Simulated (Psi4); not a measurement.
# MP3/def2-SVP run of C2H4Br2 (1,2-dibromoethane), part 2 of 2

Psi4 1.11. Earlier steps stand in the parts before.

### Step 3. The doublet cation, same level

input.json

```json
{
 "schema_name": "qcschema_input",
 "schema_version": 1,
 "molecule": {
  "schema_name": "qcschema_molecule",
  "schema_version": 2,
  "symbols": ["Br", "C", "C", "Br", "H", "H", "H", "H"],
  "geometry": [-4.03815576, 0.38304749, -1.26762828, -0.85888052, 1.13855999, 0.38626002, 1.20659013, -0.67803373, -0.3050018, 0.65649086, -4.04250213, 1.03330224, -0.34411913, 3.03754577, -0.22657816, -1.23588089, 1.145363, 2.40694416, 1.40538932, -0.88174621, -2.34061478, 2.99086954, -0.03703863, 0.5022892],
  "molecular_charge": 1,
  "molecular_multiplicity": 2,
  "fix_symmetry": "c1",
  "fix_com": true,
  "fix_orientation": true
 },
 "driver": "energy",
 "model": {
  "method": "mp3",
  "basis": "def2-SVP"
 },
 "keywords": {
  "reference": "uhf",
  "puream": true,
  "e_convergence": 1e-09,
  "d_convergence": 1e-08,
  "scf_type": "pk",
  "num_frozen_docc": 20,
  "maxiter": 200,
  "mp_type": "conv"
 }
}
```

Started as:

```
$ psi4 --qcschema input.json -n 1 --memory 1600MB
```

stdout:

```text
Psi4 1.11 release

   => Loading Basis Set <=

    Name: DEF2-SVP
    Role: ORBITAL
    Keyword: BASIS

         ---------------------------------------------------------
                                   SCF
                              UHF Reference
                        1 Threads,   1525 MiB Core
         ---------------------------------------------------------

  ==> Geometry <==

    Molecular point group: c1
    Full point group: C1

    Geometry (in Bohr), charge = 1, multiplicity = 2:

       Center              X                  Y                   Z               Mass
    ------------   -----------------  -----------------  -----------------  -----------------
         BR          -4.038155760000     0.383047490000    -1.267628280000    78.918337600000
         C           -0.858880520000     1.138559990000     0.386260020000    12.000000000000
         C            1.206590130000    -0.678033730000    -0.305001800000    12.000000000000
[... 4 lines of this table left out ...]
         H            2.990869540000    -0.037038630000     0.502289200000     1.007825032230

  Running in c1 symmetry.

  Rotational constants: A =      0.05887  B =      0.03123  C =      0.02084 [cm^-1]
  Rotational constants: A =   1764.94403  B =    936.37251  C =    624.77635 [MHz]
  Nuclear repulsion =  454.333054278565953

  Charge       = 1
  Multiplicity = 2
  Electrons    = 85
  Nalpha       = 43
  Nbeta        = 42

  ==> Algorithm <==

  SCF Algorithm Type is PK.
  DIIS enabled.
  MOM disabled.
  Fractional occupation disabled.
  Guess Type is SAD.
  Energy threshold   = 1.00e-09
  Density threshold  = 1.00e-08
  Integral threshold = 1.00e-12

  ==> Primary Basis <==

  Basis Set: DEF2-SVP
    Blend: DEF2-SVP
    Number of shells: 48
    Number of basis functions: 112
    Number of Cartesian functions: 120
    Spherical Harmonics?: true
    Max angular momentum: 2

  ==> Integral Setup <==

  Using in-core PK algorithm.
   Calculation information:
      Number of atoms:                   8
      Number of AO shells:              48
      Number of primitives:            104
      Number of atomic orbitals:       120
      Number of basis functions:       112

      Integral cutoff                 1.00e-12
      Number of threads:                 1

  Performing in-core PK
  Using 40049912 doubles for integral storage.
  We computed 573731 shell quartets total.
  Whereas there are 692076 unique shell quartets.

  ==> DiskJK: Disk-Based J/K Matrices <==

    J tasked:                  Yes
    K tasked:                  Yes
    wK tasked:                  No
    Memory [MiB]:             1144
    Schwarz Cutoff:          1E-12

  Minimum eigenvalue in the overlap matrix is 3.3282865479E-03.
  Reciprocal condition number of the overlap matrix is 6.0069436484E-04.
    Using symmetric orthogonalization.

  ==> Pre-Iterations <==

  SCF Guess: Superposition of Atomic Densities via on-the-fly atomic UHF (no occupation information).

   -------------------------
    Irrep   Nso     Nmo
   -------------------------
     A        112     112
   -------------------------
    Total     112     112
   -------------------------

  ==> Iterations <==

                        Total Energy        Delta E     RMS |[F,P]|

   @UHF iter SAD: -5218.54403143242416   -5.21854e+03   0.00000e+00
   @UHF iter   1: -5221.50105755765435   -2.95703e+00   1.25993e-02 ADIIS/DIIS
   @UHF iter   2: -5221.74875072990289   -2.47693e-01   6.25323e-03 ADIIS/DIIS
   @UHF iter   3: -5221.82793211429544   -7.91814e-02   5.29342e-04 ADIIS/DIIS
   @UHF iter   4: -5221.83106419388241   -3.13208e-03   2.28829e-04 ADIIS/DIIS
   @UHF iter   5: -5221.83222534306333   -1.16115e-03   9.87851e-05 DIIS
   @UHF iter   6: -5221.83283902686890   -6.13684e-04   7.42271e-05 DIIS
   @UHF iter   7: -5221.83338341256785   -5.44386e-04   6.29359e-05 DIIS
   @UHF iter   8: -5221.83411485890247   -7.31446e-04   5.18369e-05 DIIS
   @UHF iter   9: -5221.83475722218373   -6.42363e-04   4.45602e-05 DIIS
   @UHF iter  10: -5221.83512195203912   -3.64730e-04   4.37745e-05 DIIS
   @UHF iter  11: -5221.83517065725755   -4.87052e-05   4.49623e-05 DIIS
   @UHF iter  12: -5221.83529234503021   -1.21688e-04   3.46993e-05 DIIS
   @UHF iter  13: -5221.83568420737174   -3.91862e-04   1.84458e-05 DIIS
   @UHF iter  14: -5221.83570183403208   -1.76267e-05   9.39112e-06 DIIS
   @UHF iter  15: -5221.83573108438486   -2.92504e-05   1.28386e-05 DIIS
   @UHF iter  16: -5221.83573305276423   -1.96838e-06   5.90000e-06 DIIS
   @UHF iter  17: -5221.83573366901510   -6.16251e-07   2.81109e-06 DIIS
   @UHF iter  18: -5221.83573390955735   -2.40542e-07   1.01258e-06 DIIS
   @UHF iter  19: -5221.83573398200224   -7.24449e-08   7.68224e-07 DIIS
   @UHF iter  20: -5221.83573404131675   -5.93145e-08   7.83187e-07 DIIS
   @UHF iter  21: -5221.83573408488519   -4.35684e-08   7.36070e-07 DIIS
   @UHF iter  22: -5221.83573422295194   -1.38067e-07   5.35433e-07 DIIS
   @UHF iter  23: -5221.83573431942204   -9.64701e-08   3.86035e-07 DIIS
   @UHF iter  24: -5221.83573439435440   -7.49324e-08   1.95539e-07 DIIS
   @UHF iter  25: -5221.83573440717009   -1.28157e-08   8.64011e-08 DIIS
   @UHF iter  26: -5221.83573440855253   -1.38243e-09   4.70210e-08 DIIS
   @UHF iter  27: -5221.83573440885903   -3.06500e-10   2.32647e-08 DIIS
   @UHF iter  28: -5221.83573440891905   -6.00267e-11   1.04897e-08 DIIS
   @UHF iter  29: -5221.83573440893269   -1.36424e-11   5.85779e-09 DIIS
  Energy and wave function converged.

  ==> Post-Iterations <==

   @Spin Contamination Metric:   1.747247083E-02
   @S^2 Expected:                7.500000000E-01
   @S^2 Observed:                7.674724708E-01
   @S   Expected:                5.000000000E-01
   @S   Observed:                5.000000000E-01

    Orbital Energies [Eh]
    ---------------------

    Alpha Occupied:

       1A   -490.232497     2A   -490.232483     3A    -65.399666
       4A    -65.399659     5A    -58.773602     6A    -58.773587
       7A    -58.770695     8A    -58.770683     9A    -58.769090
[... 10 lines of this table left out ...]
      40A     -0.678033    41A     -0.672633    42A     -0.649398
      43A     -0.641876

    Alpha Virtual:

      44A     -0.071469    45A     -0.039227    46A      0.008329
      47A      0.048440    48A      0.066517    49A      0.068125
      50A      0.133990    51A      0.250779    52A      0.301529
[... 19 lines of this table left out ...]
     110A      3.815413   111A      3.970120   112A      4.025196

    Beta Occupied:

       1A   -490.229633     2A   -490.229619     3A    -65.398168
       4A    -65.398161     5A    -58.769732     6A    -58.769722
       7A    -58.768253     8A    -58.768247     9A    -58.766555
[... 10 lines of this table left out ...]
      40A     -0.637810    41A     -0.630002    42A     -0.526732

    Beta Virtual:

      43A     -0.344811    44A     -0.064694    45A     -0.032421
      46A      0.009413    47A      0.048364    48A      0.066829
      49A      0.070350    50A      0.139097    51A      0.263058
[... 19 lines of this table left out ...]
     109A      3.804700   110A      3.828304   111A      3.975096
     112A      4.031356

    Final Occupation by Irrep:
              A
    DOCC [    42 ]
    SOCC [     1 ]
    NA   [    43 ]
    NB   [    42 ]

  @UHF Final Energy: -5221.83573440893269

   => Energetics <=

    Nuclear Repulsion Energy =            454.3330542785659532
    One-Electron Energy =               -8154.9342706579209334
    Two-Electron Energy =                2478.7654819704221154
    Total Energy =                      -5221.8357344089326944

  UHF NO Occupations:
  HONO-2 :   41  A 1.9989658
  HONO-1 :   42  A 1.9936763
  HONO-0 :   43  A 1.0000000
  LUNO+0 :   44  A 0.0063237
  LUNO+1 :   45  A 0.0010342
  LUNO+2 :   46  A 0.0008063
  LUNO+3 :   47  A 0.0002473

Computation Completed

Properties will be evaluated at   0.000000,   0.000000,   0.000000 [a0]

Properties computed using the SCF density matrix

 Multipole Moments:

 ------------------------------------------------------------------------------------
     Multipole            Electronic (a.u.)      Nuclear  (a.u.)        Total (a.u.)
 ------------------------------------------------------------------------------------

 L = 1.  Multiply by 2.5417464519 to convert [e a0] to [Debye]
 Dipole X            :        112.9683413         -113.4557550           -0.4874137
 Dipole Y            :        121.5532767         -122.0536309           -0.5003542
 Dipole Z            :          7.3565102           -7.3718217           -0.0153114
 Magnitude           :                                                    0.6986851

 ------------------------------------------------------------------------------------

	total time  =          5 seconds =       0.08 minutes
 MINTS: Wrapper to libmints.

   Calculation information:
      Number of threads:                 1
      Number of atoms:                   8
      Number of AO shells:              48
      Number of SO shells:              48
      Number of primitives:            104
      Number of atomic orbitals:       120
      Number of basis functions:       112

      Number of irreps:                  1
      Integral cutoff                 1.00e-12
      Number of functions per irrep: [ 112 ]

 OEINTS: Overlap, kinetic, potential, dipole, and quadrupole integrals
         stored in file 35.

      Computing two-electron integrals...done
      Computed 15156746 non-zero two-electron integrals.
        Stored in file 33.

  Module OCC Options:
  ----------------------------------------------------------------------------
  ACTIVE                        => (empty)
  BASIS_RELATIVISTIC            => (empty)
  BENCH                         => (empty)
  CACHELEVEL                    => (empty)
  CCL_ENERGY                    => (empty)
  CC_MAXITER                    => (empty)
  CC_TYPE                       => (empty)
  CEPA_OS_SCALE                 => (empty)
  CEPA_SOS_SCALE                => (empty)
  CEPA_SS_SCALE                 => (empty)
  CEPA_TYPE                     => (empty)
  CI_TYPE                       => (empty)
  CUBEPROP_BASIS_FUNCTIONS      => (empty)
  CUBEPROP_FILEPATH             => (empty)
  CUBEPROP_ISOCONTOUR_THRESHOLD => (empty)
  CUBEPROP_ORBITALS             => (empty)
  CUBEPROP_TASKS                => (empty)
  CUBIC_BASIS_TOLERANCE         => (empty)
  CUBIC_BLOCK_MAX_POINTS        => (empty)
  CUBIC_GRID_OVERAGE            => (empty)
  CUBIC_GRID_SPACING            => (empty)
  CUTOFF                        => (empty)
  DDX                           => (empty)
  DEBUG                         => (empty)
  DERTYPE                       => (empty)
  DF_BASIS_CC                   => (empty)
  DIE_IF_NOT_CONVERGED          => (empty)
  DIIS_MAX_VECS                 => (empty)
  DIIS_MIN_VECS                 => (empty)
  DKH_ORDER                     => (empty)
  DOCC                          => (empty)
  DO_DIIS                       => (empty)
  DO_LEVEL_SHIFT                => (empty)
  DO_SCS                        => (empty)
  DO_SOS                        => (empty)
  E3_SCALE                      => (empty)
  EA_POLES                      => (empty)
  EKT_EA                        => (empty)
  EKT_IP                        => (empty)
  EP_EA_POLES                   => (empty)
  EP_IP_POLES                   => (empty)
  EP_MAXITER                    => (empty)
  EXTERNAL_POTENTIAL_SYMMETRY   => (empty)
  E_CONVERGENCE                 => 1e-09           !
  FREEZE_CORE                   => (empty)
  FREEZE_CORE_POLICY            => (empty)
  FROZEN_DOCC                   => (empty)
  FROZEN_UOCC                   => (empty)
  INTEGRAL_PACKAGE              => (empty)
  IP_POLES                      => (empty)
  LEVEL_SHIFT                   => (empty)
  LITERAL_CFOUR                 => (empty)
  LS_THC_BASIS_TOLERANCE        => (empty)
  LS_THC_DF                     => (empty)
  LS_THC_PRUNING_SCHEME         => (empty)
  LS_THC_RADIAL_POINTS          => (empty)
  LS_THC_SPHERICAL_POINTS       => (empty)
  LS_THC_S_EPSILON              => (empty)
  LS_THC_WEIGHTS_TOLERANCE      => (empty)
  MAT_NUM_COLUMN_PRINT          => (empty)
  MAX_MOGRAD_CONVERGENCE        => (empty)
  MAX_RADIAL_MOMENT             => (empty)
  MBIS_D_CONVERGENCE            => (empty)
  MBIS_MAXITER                  => (empty)
  MBIS_PRUNING_SCHEME           => (empty)
  MBIS_RADIAL_POINTS            => (empty)
  MBIS_SPHERICAL_POINTS         => (empty)
  MOGRAD_DAMPING                => (empty)
  MOLDEN_WITH_VIRTUAL           => (empty)
  MO_MAXITER                    => (empty)
  MO_READ                       => (empty)
  MO_STEP_MAX                   => (empty)
  MO_WRITE                      => (empty)
  MP2_OS_SCALE                  => (empty)
  MP2_SOS_SCALE                 => (empty)
  MP2_SOS_SCALE2                => (empty)
  MP2_SS_SCALE                  => (empty)
  MP2_TYPE                      => (empty)
  MP_TYPE                       => CONV            !
  NAT_ORBS                      => (empty)
  NUM_FROZEN_DOCC               => 20              !
  NUM_FROZEN_UOCC               => (empty)
  NUM_GPUS                      => (empty)
  OCC_ORBS_PRINT                => (empty)
  OEPROP                        => (empty)
  OPT_METHOD                    => (empty)
  ORBITAL_OPTIMIZER_PACKAGE     => (empty)
  ORB_OPT                       => FALSE           !
  ORB_RESP_SOLVER               => (empty)
  ORTH_TYPE                     => (empty)
  OS_SCALE                      => (empty)
  PARENT_SYMMETRY               => (empty)
  PCG_BETA_TYPE                 => (empty)
  PCG_CONVERGENCE               => (empty)
  PCG_MAXITER                   => (empty)
  PCM                           => (empty)
  PE                            => (empty)
  PRINT                         => (empty)
  PRINT_NOONS                   => (empty)
  PROPERTIES                    => (empty)
  PROPERTIES_ORIGIN             => (empty)
  PUREAM                        => TRUE            !
  QC_MODULE                     => (empty)
  RAS1                          => (empty)
  RAS2                          => (empty)
  RAS3                          => (empty)
  RAS4                          => (empty)
  RELATIVISTIC                  => (empty)
  RELAXED                       => (empty)
  REMP_A                        => (empty)
  RESTRICTED_DOCC               => (empty)
  RESTRICTED_UOCC               => (empty)
  RMS_MOGRAD_CONVERGENCE        => (empty)
  R_CONVERGENCE                 => (empty)
  SCF_TYPE                      => PK              !
  SCREENING                     => (empty)
  SCS_TYPE                      => (empty)
  SOCC                          => (empty)
  SOS_TYPE                      => (empty)
  SPIN_SCALE_TYPE               => NONE            !
  SS_SCALE                      => (empty)
  SYMMETRIZE                    => (empty)
  TPDM_ABCD_TYPE                => (empty)
  WFN                           => (empty)
  WFN_TYPE                      => OMP3            !
  WRITER_FILE_LABEL             => (empty)
  ZORA_BASIS_TOLERANCE          => (empty)
  ZORA_NR_DEBUG                 => (empty)
  ZORA_PRUNING_SCHEME           => (empty)
  ZORA_RADIAL_POINTS            => (empty)
  ZORA_SPHERICAL_POINTS         => (empty)

 ==============================================================================
 ==============================================================================
 ==============================================================================

                             MP3

 ==============================================================================
 ==============================================================================
 ==============================================================================

	MO spaces per irreps...

	IRREP   FC   AOCC  BOCC  AVIR    BVIR  FV
	==========================================
	   A    20    23    22    69     70     0
	==========================================

	Computing MP2 energy using SCF MOs (Canonical MP2)...
	==============================================================================
	Nuclear Repulsion Energy (a.u.)    :   454.33305427856595
	SCF Energy (a.u.)                  : -5221.83573440893269
	REF Energy (a.u.)                  : -5221.83573440893269
	Alpha-Alpha Contribution (a.u.)    :    -0.10703136129569
	Alpha-Beta Contribution (a.u.)     :    -0.52638705407885
	Beta-Beta Contribution (a.u.)      :    -0.10778297191987
	Scaled_SS Correlation Energy (a.u.):    -0.07160477773852
	Scaled_OS Correlation Energy (a.u.):    -0.63166446489462
	SCS-MP2 Total Energy (a.u.)        : -5222.53900365156551
	SOS-MP2 Total Energy (a.u.)        : -5222.52003757923558
	SCSN-MP2 Total Energy (a.u.)       : -5222.21380763539219
	SCS-MP2-VDW Total Energy (a.u.)    : -5222.61691700476149
	SOS-PI-MP2 Total Energy (a.u.)     : -5222.57267628464342
	MP2 Correlation Energy (a.u.)      :    -0.74120138729441
	MP2 Total Energy (a.u.)            : -5222.57693579622719
	==============================================================================

	Computing MP3 energy using SCF MOs (Canonical MP3)...
	==============================================================================
	Nuclear Repulsion Energy (a.u.)    :   454.33305427856595
	SCF Energy (a.u.)                  : -5221.83573440893269
	REF Energy (a.u.)                  : -5221.83573440893269
	Alpha-Alpha Contribution (a.u.)    :    -0.10009042900840
	Alpha-Beta Contribution (a.u.)     :    -0.55920437888178
	Beta-Beta Contribution (a.u.)      :    -0.10114406147882
	MP2.5 Correlation Energy (a.u.)    :    -0.75082012833172
	MP2.5 Total Energy (a.u.)          : -5222.58655453726442
	SCS-MP3 Total Energy (a.u.)        : -5222.54381302208458
	3rd Order Energy (a.u.)            :    -0.01923748207446
	MP3 Correlation Energy (a.u.)      :    -0.76043886936901
	MP3 Total Energy (a.u.)            : -5222.59617327830165
	==============================================================================

	total time  =         15 seconds =       0.25 minutes

    Psi4 run time: 0:00:22.66
```

The result, in JSON:

```text
{
 "driver": "energy",
 "model": {
  "method": "mp3",
  "basis": "def2-SVP"
 },
 "success": true,
 "return_result": -5222.596173278302,
 "properties": {
  "calcinfo_nbasis": 112,
  "calcinfo_nmo": 112,
  "calcinfo_nalpha": 43,
  "calcinfo_nbeta": 42,
  "calcinfo_natom": 8,
  "nuclear_repulsion_energy": 454.33305427856595,
  "return_energy": -5222.596173278302,
  "scf_one_electron_energy": -8154.934270657921,
  "scf_two_electron_energy": 2478.765481970422,
  "scf_dipole_moment": [-0.4874136713810202, -0.5003542013726587, -0.015311425390072131],
  "scf_total_energy": -5221.835734408933,
  "scf_iterations": 29,
  "mp2_same_spin_correlation_energy": -0.21481433321555743,
  "mp2_opposite_spin_correlation_energy": -0.5263870540788528,
  "mp2_singles_energy": 0.0,
  "mp2_doubles_energy": -0.7412013872944102,
  "mp2_correlation_energy": -0.7412013872944954,
  "mp2_total_energy": -5222.576935796227
 }
}
```

Run time: 23 s. Hardware: 1 thread of Intel Xeon 6975P-C (Granite Rapids), shared host; peak memory 1 GiB.

### Step 4. Outcome

The summary covers parts 1 to 2.

Level: MP3/def2-SVP, 20 core orbitals frozen.

| quantity | value |
| --- | --- |
| singlet C2H4Br2: total energy | -5222.97105 Eh |
| singlet C2H4Br2: HOMO energy (Hartree–Fock orbitals) | -10.76 eV |
| singlet C2H4Br2: LUMO energy (Hartree–Fock orbitals) | 3.63 eV |
| singlet C2H4Br2: HOMO–LUMO gap (Hartree–Fock orbitals) | 14.38 eV |
| singlet C2H4Br2: correlation energy (20 core orbitals frozen) | -765.2 mEh |
| doublet cation: total energy | -5222.59617 Eh |
| doublet cation: HOMO energy (Hartree–Fock orbitals) (highest over α and β) | -14.33 eV |
| doublet cation: LUMO energy (Hartree–Fock orbitals) (lowest over α and β) | -9.38 eV |
| doublet cation: correlation energy (20 core orbitals frozen) | -760.4 mEh |
| doublet cation: ⟨S²⟩ of the reference determinant | 0.767 |
| vertical ionisation energy (to the doublet cation) | 10.201 eV |

What this shows: Removing an electron at fixed nuclei costs 10.20 eV (984 kJ/mol).
